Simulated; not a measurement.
**BaHPb: a closer look at a trial structure**

Method: DFT PBE, scalar-relativistic, plane waves, PAW.

## Step 1: The structure to begin with

Symmetry: P4/mmm, No. 123, tetragonal system. Conventional cell: a = 4.994 Å, b = 4.994 Å, c = 4.519 Å, α = 90.00°, β = 90.00°, γ = 90.00°. Ba (site symmetry 4/mmm) has 4 Pb at 3.53 Å as nearest neighbours. H (site symmetry 4/mmm) has 2 Pb at 2.26 Å as nearest neighbours. Pb (site symmetry 4/mmm) is surrounded by 2 H at 2.26 Å.

Structure file:

```
Ba H Pb
1.0
     4.99442    0.00000    0.00000
     0.00000    4.99442    0.00000
     0.00000    0.00000    4.51913
Ba H Pb
1 1 1
Direct
  0.00000 0.00000 0.00000
  0.50000 0.50000 0.50000
  0.50000 0.50000 0.00000
```

It is the end of an earlier relaxation with the same method, starting from a generated guess, and another structure or a mixture of phases may lie lower. At a tolerance of 0.05 Å it has space group P4/mmm (No. 123); it has 37.58 Å³/atom, an uncorrected energy of +0.21 eV/atom over the elements.

## Step 2: Static run: bands, density of states and charges

input.yaml reads:

```yaml
crystal:
  lattice:
    - [4.9944208297, 0.0, 0.0]
    - [0.0, 4.9944208297, 0.0]
    - [0.0, 0.0, 4.5191311201]
  atoms:
    - { symbol: Ba, position: [0.0, 0.0, 0.0] }
    - { symbol: H, position: [0.5, 0.5, 0.5] }
    - { symbol: Pb, position: [0.5, 0.5, 0.0] }
basis:
  ecutwfc: 420
kpoints:
  mp_grid: { grid: [10, 10, 10] }
  band_path:
    path:
      - [[0.0, 0.0, 0.0], [0.0, 0.5, 0.0], [0.5, 0.5, 0.0], [0.0, 0.0, 0.0], [0.0, 0.0, 0.5], [0.0, 0.5, 0.5], [0.5, 0.5, 0.5], [0.0, 0.0, 0.5]]
      - [[0.0, 0.5, 0.0], [0.0, 0.5, 0.5]]
      - [[0.5, 0.5, 0.0], [0.5, 0.5, 0.5]]
    npoints: 14
hamiltonian:
  xc: pbe
scf:
  occupations: { method: gaussian, width: 0.1 }
  n_extra_bands: 7
output:
  forces: true
  stress: true
  eigenvalues: true
  populations: true
  dos: { projected: true, de: 0.02, nscf_kmesh: { grid: [15, 15, 15] } }
  bader: true
  write_density: true
  write_potential: true
  elf: true
  volumetric_format: npy
```

Launch:

```console
$ dft run input.yaml --threads 1 --pin off --max-ram 2048MiB --backend cpu --events-out ev --progress --plain --runs-dir out
```

**Question.** How long does this run take on 1 thread of Intel Xeon 6975P-C (Granite Rapids), shared host, and how much memory does it need?

About 43 s, with a peak of 0.73 GiB.
